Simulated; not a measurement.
# The pair Cl···CH₄O, charge −1: a pair, distance and angle

Aim: map the energy of the pair Cl···CH₄O, charge −1 over two coordinates, and find its wells, ridges and stiffness.

The runs use an electronic-structure code; RKS PBE0-D4/def2-TZVPD.

**1. Starting geometry**

7 atoms, charge -1, spin multiplicity 1.

Atoms are counted from 1 here; the program's logs count them from 0.

Bond lengths: C2–O3 1.402 Å, C2–H4 1.113 Å, C2–H5 1.117 Å, C2–H6 1.118 Å, O3–H7 1.012 Å. Angles: O3–C2–H4 108.6°, O3–C2–H5 112.7°, O3–C2–H6 112.9°, H4–C2–H5 107.9°, H4–C2–H6 107.8°, H5–C2–H6 106.7°, C2–O3–H7 106.9°.

Geometry (Å):

```xyz
7
CH4ClO
Cl    0.3252   -0.0664   -2.7924
C    -0.2663   -0.0442    0.7367
O     0.9495    0.3321    0.1494
H    -0.1533   -0.0076    1.8429
H    -0.5777   -1.0803    0.4578
H    -1.1120    0.6319    0.4573
H     0.8345    0.2344   -0.8518
```

This geometry comes from a loose relaxation at PBE in a small basis, which is not shown.

**2. Geometry optimisation**

input.yaml reads:

```yaml
crystal:
  periodic: [false, false, false]
  atoms:
    - { symbol: Cl, position_ang: [0.325213, -0.066398, -2.792371] }
    - { symbol: C, position_ang: [-0.266285, -0.044234, 0.736733] }
    - { symbol: O, position_ang: [0.949488, 0.332065, 0.149409] }
    - { symbol: H, position_ang: [-0.153335, -0.00755, 1.842933] }
    - { symbol: H, position_ang: [-0.577656, -1.080253, 0.457827] }
    - { symbol: H, position_ang: [-1.111967, 0.631926, 0.457265] }
    - { symbol: H, position_ang: [0.834542, 0.234444, -0.851797] }
total_charge: -1
basis:
  gaussian: { orbitals: def2-TZVPD }
hamiltonian:
  xc: pbe0
  dispersion: d4
output:
  forces: true
relax:
  f_tol: 0.003
  max_steps: 120
```

Run with:

```
$ dft run input.yaml --threads 1 --pin off --max-ram 2560MiB --backend cpu --events-out ev --progress --plain --runs-dir out
```

Log, cut to the lines that bear on the results:

```text
Warning: RAYON_NUM_THREADS=1 ignored (pool sized by the plan → 1); use --threads N
[...]
Functional definition: PBE0
[...]
870 factors; their error is unknown
[...]
mean field -15668.14842873 eV, -575.7938345035 hartree, gradient 3.5e-5 eV, S^2 0.000000; 0 other end points of the search recorded, 0 dependent functions left out
[...]
reference -15668.14846575 eV, -575.7938358638 hartree; 18, 18 occupied and 141, 141 virtual orbitals, 870 factors
relax step   1: F+E_penalty+E_count = -15668.22626476 eV  Δ(F+E_penalty+E_count) = +0.000e0 eV  max|allowed force component| = 5.733e-1 eV/Å  Δτ_max = 0.0000 Å  (26 SCF iters, accepted)
[...]
relax step   3: F+E_penalty+E_count = -15668.24671081 eV  Δ(F+E_penalty+E_count) = -2.567e-3 eV  max|allowed force component| = 6.043e-2 eV/Å  Δτ_max = 0.0126 Å  (29 SCF iters, accepted)
[...]
relax step   5: F+E_penalty+E_count = -15668.24692565 eV  Δ(F+E_penalty+E_count) = -1.532e-5 eV  max|allowed force component| = 4.016e-2 eV/Å  Δτ_max = 0.0094 Å  (30 SCF iters, accepted)
[...]
relax step   7: F+E_penalty+E_count = -15668.24697217 eV  Δ(F+E_penalty+E_count) = -1.832e-5 eV  max|allowed force component| = 5.576e-3 eV/Å  Δτ_max = 0.0060 Å  (31 SCF iters, accepted)
[...]
relax step   9: F+E_penalty+E_count = -15668.24699697 eV  Δ(F+E_penalty+E_count) = -8.811e-6 eV  max|allowed force component| = 7.118e-3 eV/Å  Δτ_max = 0.0087 Å  (30 SCF iters, accepted)
[...]
relax step  10: F+E_penalty+E_count = -15668.24700204 eV  Δ(F+E_penalty+E_count) = -5.068e-6 eV  max|allowed force component| = 3.441e-3 eV/Å  Δτ_max = 0.0012 Å  (30 SCF iters, accepted)
[...]
relax step  11: F+E_penalty+E_count = -15668.24700364 eV  Δ(F+E_penalty+E_count) = -1.607e-6 eV  max|allowed force component| = 1.293e-3 eV/Å  Δτ_max = 0.0021 Å  (30 SCF iters, accepted)
870 factors; their error is unknown
[...]
mean field -15668.16902841 eV, -575.7945915277 hartree, gradient 2.0e-5 eV, S^2 0.000000; 1 other end points of the search recorded, 0 dependent functions left out
[...]
reference -15668.16906540 eV, -575.7945928871 hartree; 18, 18 occupied and 141, 141 virtual orbitals, 870 factors
Total energy: -15668.24704064 eV, -575.7974584241 hartree
Atom 0 at     0.285093    -0.034198    -2.783628 Å, force     0.000062    -0.000038    -0.000023 eV/Å
Atom 1 at    -0.264287    -0.050278     0.730528 Å, force     0.001293     0.000471    -0.000427 eV/Å
Atom 2 at     0.956578     0.306411     0.162723 Å, force    -0.000818    -0.000416    -0.000203 eV/Å
Atom 3 at    -0.176051     0.024810     1.821299 Å, force     0.000076    -0.000030     0.000534 eV/Å
Atom 4 at    -0.559305    -1.081214     0.482402 Å, force    -0.000449    -0.000480     0.000091 eV/Å
Atom 5 at    -1.086687     0.606753     0.408926 Å, force    -0.000576     0.000126    -0.000101 eV/Å
Atom 6 at     0.844660     0.227716    -0.822252 Å, force     0.000413     0.000367     0.000129 eV/Å
Dipole moment:    -0.257049    -0.036319     0.995242 e Å
```

Run time: 44 s. Hardware: 1 thread of Intel Xeon at 2.60GHz (Ice Lake), shared host; peak memory 0.29 GiB.

Relaxation path:

```
step  energy from step 1 (eV)  largest force component (eV/Å)
   1                   0.0000                          0.5733
   2                  -0.0179                          0.2505
   3                  -0.0204                          0.0604
   4                  -0.0206                          0.0178
   5                  -0.0207                          0.0402
   6                  -0.0207                          0.0085
   7                  -0.0207                          0.0056
   8                  -0.0207                          0.0128
   9                  -0.0207                          0.0071
  10                  -0.0207                          0.0034
  11                  -0.0207                          0.0013
```

Bond lengths before and after, largest changes first:

```
 bond  before (Å)  after (Å)  change (Å)
O3–H7       1.012      0.994      -0.018
C2–H6       1.118      1.101      -0.018
C2–H5       1.117      1.101      -0.017
C2–H4       1.113      1.097      -0.016
C2–O3       1.402      1.393      -0.009
```

**3. Reference: CH₄O by itself**

input.yaml reads:

```yaml
crystal:
  periodic: [false, false, false]
  atoms:
    - { symbol: C, position_ang: [-0.264287, -0.050278, 0.730528] }
    - { symbol: O, position_ang: [0.956578, 0.306411, 0.162723] }
    - { symbol: H, position_ang: [-0.176051, 0.02481, 1.821299] }
    - { symbol: H, position_ang: [-0.559305, -1.081214, 0.482402] }
    - { symbol: H, position_ang: [-1.086687, 0.606753, 0.408926] }
    - { symbol: H, position_ang: [0.84466, 0.227716, -0.822252] }
basis:
  gaussian: { orbitals: def2-TZVPD }
hamiltonian:
  xc: pbe0
  dispersion: d4
output:
  forces: true
```

Run with:

```
$ dft run input.yaml --threads 1 --pin off --max-ram 2560MiB --backend cpu --events-out ev --progress --plain --runs-dir out
```

Log, cut to the lines that bear on the results:

```text
Warning: RAYON_NUM_THREADS=1 ignored (pool sized by the plan → 1); use --threads N
[...]
[... 1 set-up line as earlier in the session ...]
[...]
562 factors; their error is unknown
[...]
mean field -3146.66676368 eV, -115.6378706778 hartree, gradient 4.2e-5 eV, S^2 0.000000; 0 other end points of the search recorded, 0 dependent functions left out
[...]
reference -3146.66679505 eV, -115.6378718309 hartree; 9, 9 occupied and 104, 104 virtual orbitals, 562 factors
Total energy: -3146.70046916 eV, -115.6391093315 hartree
Atom 0 at    -0.264287    -0.050278     0.730528 Å, force    -0.749229    -0.218726     0.345075 eV/Å
Atom 1 at     0.956578     0.306411     0.162723 Å, force     0.178368    -0.027570    -1.876197 eV/Å
Atom 2 at    -0.176051     0.024810     1.821299 Å, force     0.046350     0.005204    -0.209689 eV/Å
Atom 3 at    -0.559305    -1.081214     0.482402 Å, force     0.076211     0.034703     0.086230 eV/Å
Atom 4 at    -1.086687     0.606753     0.408926 Å, force     0.080589     0.021608     0.086387 eV/Å
Atom 5 at     0.844660     0.227716    -0.822252 Å, force     0.367711     0.184781     1.568194 eV/Å
Dipole moment:    -0.266919    -0.092013    -0.191689 e Å
```

Run time: 1.4 s. Hardware: 1 thread of Intel Xeon at 2.60GHz (Ice Lake), shared host; peak memory 0.16 GiB.

**4. Reference: Cl− by itself**

input.yaml reads:

```yaml
crystal:
  periodic: [false, false, false]
  atoms:
    - { symbol: Cl, position_ang: [0.285093, -0.034198, -2.783628] }
total_charge: -1
basis:
  gaussian: { orbitals: def2-TZVPD }
hamiltonian:
  xc: pbe0
```

Run with:

```
$ dft run input.yaml --threads 1 --pin off --max-ram 2560MiB --backend cpu --events-out ev --progress --plain --runs-dir out
```

Log:

```text
Warning: RAYON_NUM_THREADS=1 ignored (pool sized by the plan → 1); use --threads N
Engine: dft, x86_64-unknown-linux-gnu
[... 1 set-up line as earlier in the session ...]
  parameter a = 0.25
  parameter kappa = 0.804
  parameter beta = 0.06672455060314922
  exchange = (1 - a)*pbe_x(kappa = kappa, mu = beta*pi^2/3) + a*exact_x
  correlation = pbe_c(beta = beta)
308 factors; their error is unknown
mean field evaluation 1: about -12518.1457 eV, gradient 3.2e1 eV
mean field evaluation 2: about -12518.0494 eV, gradient 3.7e1 eV
mean field evaluation 4: about -12520.7271 eV, gradient 2.8e-1 eV
mean field evaluation 8: about -12520.7570 eV, gradient 2.2e-4 eV
mean field -12520.75703939 eV, -460.1293343236 hartree, gradient 9.9e-6 eV, S^2 0.000000; 0 other end points of the search recorded, 0 dependent functions left out
reference -12520.75705855 eV, -460.1293350276 hartree; 9, 9 occupied and 37, 37 virtual orbitals, 308 factors
Total energy: -12520.75705855 eV, -460.1293350276 hartree
```

Run time: 0.23 s. Hardware: 1 thread of Intel Xeon at 2.60GHz (Ice Lake), shared host; peak memory 0.088 GiB.

**5. Setting up the map**

First coordinate, distance H7···Cl1: 11 values from 1.727 to 3.127 Å. Second coordinate, turn of Cl1 about H7: 11 values from −90 to 90 °.

Nothing else is relaxed (both partners rigid). Energies count from the ion and the molecule far apart, frozen as in the relaxed pair, each in its own basis (no counterpoise correction). Points are written as (first, second).

Below, 3 of the grid's runs; all are launched alike.

**6. The run at (2.116 Å, 0°)**

input.yaml reads:

```yaml
crystal:
  periodic: [false, false, false]
  atoms:
    - { symbol: Cl, position_ang: [0.26887, -0.041791, -2.840491] }
    - { symbol: C, position_ang: [-0.264287, -0.050278, 0.730528] }
    - { symbol: O, position_ang: [0.956578, 0.306411, 0.162723] }
    - { symbol: H, position_ang: [-0.176051, 0.02481, 1.821299] }
    - { symbol: H, position_ang: [-0.559305, -1.081214, 0.482402] }
    - { symbol: H, position_ang: [-1.086687, 0.606753, 0.408926] }
    - { symbol: H, position_ang: [0.84466, 0.227716, -0.822252] }
total_charge: -1
basis:
  gaussian: { orbitals: def2-TZVPD }
hamiltonian:
  xc: pbe0
  dispersion: d4
output:
  forces: true
```

Run with:

```
$ dft run input.yaml --threads 1 --pin off --max-ram 2560MiB --backend cpu --events-out ev --progress --plain --runs-dir out
```

Log, cut to the lines that bear on the results:

```text
Warning: RAYON_NUM_THREADS=1 ignored (pool sized by the plan → 1); use --threads N
[...]
[... 1 set-up line as earlier in the session ...]
[...]
870 factors; their error is unknown
[...]
mean field -15668.16682223 eV, -575.7945104521 hartree, gradient 3.1e-5 eV, S^2 0.000000; 0 other end points of the search recorded, 0 dependent functions left out
[...]
reference -15668.16685935 eV, -575.7945118162 hartree; 18, 18 occupied and 141, 141 virtual orbitals, 870 factors
Total energy: -15668.24359113 eV, -575.7973316569 hartree
Atom 0 at     0.268870    -0.041791    -2.840491 Å, force     0.022845     0.011881     0.108123 eV/Å
Atom 1 at    -0.264287    -0.050278     0.730528 Å, force    -0.042976    -0.012970     0.009168 eV/Å
Atom 2 at     0.956578     0.306411     0.162723 Å, force    -0.007184    -0.010421    -0.180915 eV/Å
Atom 3 at    -0.176051     0.024810     1.821299 Å, force     0.006251     0.001570    -0.007089 eV/Å
Atom 4 at    -0.559305    -1.081214     0.482402 Å, force     0.003579     0.005166     0.001724 eV/Å
Atom 5 at    -1.086687     0.606753     0.408926 Å, force     0.005895    -0.002064     0.001867 eV/Å
Atom 6 at     0.844660     0.227716    -0.822252 Å, force     0.011589     0.006838     0.067122 eV/Å
Dipole moment:    -0.251202    -0.032615     1.037567 e Å
```

Wall time 3.3 s (1 thread of Intel Xeon at 2.60GHz (Ice Lake), shared host); peak memory 0.28 GiB.

Energy on the map's scale: −18 kcal/mol.

**7. Grid point (1.783 Å, −72°)**

Edit input.yaml of step 6 so:

```diff
@@ -3,3 +3,3 @@
   atoms:
-    - { symbol: Cl, position_ang: [0.26887, -0.041791, -2.840491] }
+    - { symbol: Cl, position_ang: [2.246146, 0.620357, -1.852184] }
     - { symbol: C, position_ang: [-0.264287, -0.050278, 0.730528] }
```

Run with:

```
$ dft run input.yaml --threads 1 --pin off --max-ram 2560MiB --backend cpu --events-out ev --progress --plain --runs-dir out
```

Log, cut to the lines that bear on the results:

```text
Warning: RAYON_NUM_THREADS=1 ignored (pool sized by the plan → 1); use --threads N
[...]
[... 1 set-up line as earlier in the session ...]
[...]
870 factors; their error is unknown
[...]
mean field -15667.01256665 eV, -575.7520923417 hartree, gradient 4.2e-5 eV, S^2 0.000000; 0 other end points of the search recorded, 0 dependent functions left out
[...]
reference -15667.01260236 eV, -575.7520936542 hartree; 18, 18 occupied and 141, 141 virtual orbitals, 870 factors
Total energy: -15667.09226408 eV, -575.7550211684 hartree
Atom 0 at     2.246146     0.620357    -1.852184 Å, force     1.464961     0.340662    -2.648752 eV/Å
Atom 1 at    -0.264287    -0.050278     0.730528 Å, force     0.179713     0.070036     0.307595 eV/Å
Atom 2 at     0.956578     0.306411     0.162723 Å, force    -2.204997    -0.616297     1.655467 eV/Å
Atom 3 at    -0.176051     0.024810     1.821299 Å, force    -0.158397    -0.047194     0.055461 eV/Å
Atom 4 at    -0.559305    -1.081214     0.482402 Å, force    -0.079317    -0.156539     0.063547 eV/Å
Atom 5 at    -1.086687     0.606753     0.408926 Å, force    -0.155654     0.088050     0.052620 eV/Å
Atom 6 at     0.844660     0.227716    -0.822252 Å, force     0.953691     0.321282     0.514062 eV/Å
Dipole moment:    -0.892075    -0.246199     0.740363 e Å
```

Wall time 3.4 s (1 thread of Intel Xeon at 2.60GHz (Ice Lake), shared host); peak memory 0.28 GiB.

That is 8 kcal/mol from the zero.

**8. Grid point (1.987 Å, −54°)**

Edit input.yaml of step 7 so:

```diff
@@ -3,3 +3,3 @@
   atoms:
-    - { symbol: Cl, position_ang: [2.246146, 0.620357, -1.852184] }
+    - { symbol: Cl, position_ang: [1.997556, 0.517701, -2.414391] }
     - { symbol: C, position_ang: [-0.264287, -0.050278, 0.730528] }
```

Run with:

```
$ dft run input.yaml --threads 1 --pin off --max-ram 2560MiB --backend cpu --events-out ev --progress --plain --runs-dir out
```

Log, cut to the lines that bear on the results:

```text
Warning: RAYON_NUM_THREADS=1 ignored (pool sized by the plan → 1); use --threads N
[...]
[... 1 set-up line as earlier in the session ...]
[...]
870 factors; their error is unknown
[...]
mean field -15667.78470937 eV, -575.7804680635 hartree, gradient 4.8e-5 eV, S^2 0.000000; 0 other end points of the search recorded, 0 dependent functions left out
[...]
reference -15667.78474501 eV, -575.7804693732 hartree; 18, 18 occupied and 141, 141 virtual orbitals, 870 factors
Total energy: -15667.85833791 eV, -575.7831738623 hartree
Atom 0 at     1.997556     0.517701    -2.414391 Å, force    -0.013659    -0.037114    -0.740012 eV/Å
Atom 1 at    -0.264287    -0.050278     0.730528 Å, force     0.193713     0.065829     0.114417 eV/Å
Atom 2 at     0.956578     0.306411     0.162723 Å, force    -1.022956    -0.306454     0.306968 eV/Å
Atom 3 at    -0.176051     0.024810     1.821299 Å, force    -0.095643    -0.029812     0.004276 eV/Å
Atom 4 at    -0.559305    -1.081214     0.482402 Å, force    -0.046707    -0.108435     0.056603 eV/Å
Atom 5 at    -1.086687     0.606753     0.408926 Å, force    -0.101305     0.066664     0.048685 eV/Å
Atom 6 at     0.844660     0.227716    -0.822252 Å, force     1.086557     0.349322     0.209063 eV/Å
Dipole moment:    -0.837609    -0.220637     0.932892 e Å
```

It took 3.5 s on 1 thread of Intel Xeon at 2.60GHz (Ice Lake), shared host; peak memory 0.27 GiB.

On the map this point reads −9 kcal/mol.

**9. The map**

117 points were computed, and 4 have no value (skipped by design, atoms too close, or no result). Energies in kcal/mol, from the ion and the molecule far apart, frozen as in the relaxed pair, each in its own basis (no counterpoise correction):

```
turn of Cl1 about H7 (°) ↓, distance H7···Cl1 (Å) →  1.727  1.783  1.874  1.987  2.116  2.258  2.412  2.577  2.752  2.935  3.127
                                                 90      –      –      –      –    551    480    411    350    286    212    141
                                                 72    227    215    197    174    149    123     96     70     47     29     15
                                                 54     52     45     34     24     15      8      2     −3     −6     −8     −9
                                                 36      3     −1     −5     −9    −12    −13    −14    −14    −13    −12    −11
                                                 18    −10    −12    −15    −17    −17    −17    −16    −15    −14    −12    −11
                                                  0    −14    −15    −17    −18    −18    −17    −16    −15    −13    −12    −11
                                                −18    −13    −15    −16    −17    −17    −16    −15    −14    −12    −11    −10
                                                −36     −9    −11    −13    −14    −15    −14    −13    −12    −11    −10     −8
                                                −54     −2     −4     −7     −9    −10    −11    −10     −9     −8     −7     −6
                                                −72     12      8      4     −1     −3     −5     −5     −5     −5     −4     −4
                                                −90     39     32     23     15      9      4      2      0      0      0      0
```

The largest force on an atom (eV/Å) at each point:

| turn of Cl1 about H7 (°) ↓, distance H7···Cl1 (Å) → | 1.727 | 1.783 | 1.874 | 1.987 | 2.116 | 2.258 | 2.412 | 2.577 | 2.752 | 2.935 | 3.127 |
| --- | --- | --- | --- | --- | --- | --- | --- | --- | --- | --- | --- |
| 90 | – | – | – | – | 55.6 | 43.0 | 31.6 | 23.0 | 23.1 | 21.7 | 17.2 |
| 72 | 24.4 | 23.6 | 22.2 | 20.5 | 18.5 | 16.0 | 13.3 | 10.4 | 7.7 | 5.3 | 3.5 |
| 54 | 9.3 | 8.4 | 7.1 | 5.7 | 4.5 | 3.3 | 2.4 | 1.6 | 1.6 | 1.7 | 1.8 |
| 36 | 3.6 | 3.0 | 2.2 | 1.5 | 1.0 | 0.9 | 1.1 | 1.3 | 1.4 | 1.5 | 1.6 |
| 18 | 2.0 | 1.5 | 1.0 | 0.5 | 0.5 | 0.6 | 0.9 | 1.1 | 1.3 | 1.4 | 1.5 |
| 0 | 1.6 | 1.2 | 0.7 | 0.2 | 0.2 | 0.5 | 0.8 | 1.0 | 1.2 | 1.3 | 1.4 |
| −18 | 1.6 | 1.3 | 0.8 | 0.5 | 0.4 | 0.6 | 0.8 | 1.0 | 1.2 | 1.3 | 1.4 |
| −36 | 1.9 | 1.5 | 1.1 | 0.8 | 0.8 | 0.9 | 0.9 | 1.1 | 1.2 | 1.3 | 1.4 |
| −54 | 2.4 | 2.0 | 1.5 | 1.2 | 1.2 | 1.2 | 1.2 | 1.3 | 1.3 | 1.3 | 1.4 |
| −72 | 3.7 | 3.0 | 2.2 | 1.7 | 1.5 | 1.5 | 1.5 | 1.5 | 1.5 | 1.5 | 1.5 |
| −90 | 6.6 | 5.6 | 4.2 | 3.0 | 2.0 | 1.7 | 1.7 | 1.7 | 1.7 | 1.7 | 1.7 |

**10. What came out**

| quantity | value |
| --- | --- |
| lowest point | (2.116 Å, 0°), −18 kcal/mol |
| highest computed point (blank points may lie higher) | (2.116 Å, 90°), 569 kcal/mol above the lowest |
| largest force on an atom (eV/Å) | 0.2 at (2.116 Å, 0°) to 55.6 at (2.116 Å, 90°); 0.2 at the lowest point |
| time for the whole task | 8.3 min on 1 thread, shared host |

In words: The lowest computed point is at (2.116 Å, 0°), −18 kcal/mol from the ion and the molecule far apart, frozen as in the relaxed pair, each in its own basis (no counterpoise correction). The grid is coarse, so the true minimum lies between grid points and may sit elsewhere than the lowest one. It is the only kind of minimum in the scanned range. The highest computed point, (2.116 Å, 90°), lies 569 kcal/mol above the lowest. Round the minimum the valley is somewhat tilted: raising distance H7···Cl1 shifts the best value of turn of Cl1 about H7 upwards (coupling k₁₂/√(k₁₁k₂₂) about −0.3). Between some neighbouring points the energy changes steeply; a change of electronic state there was not ruled out. Without a counterpoise correction the wells come out somewhat too deep.
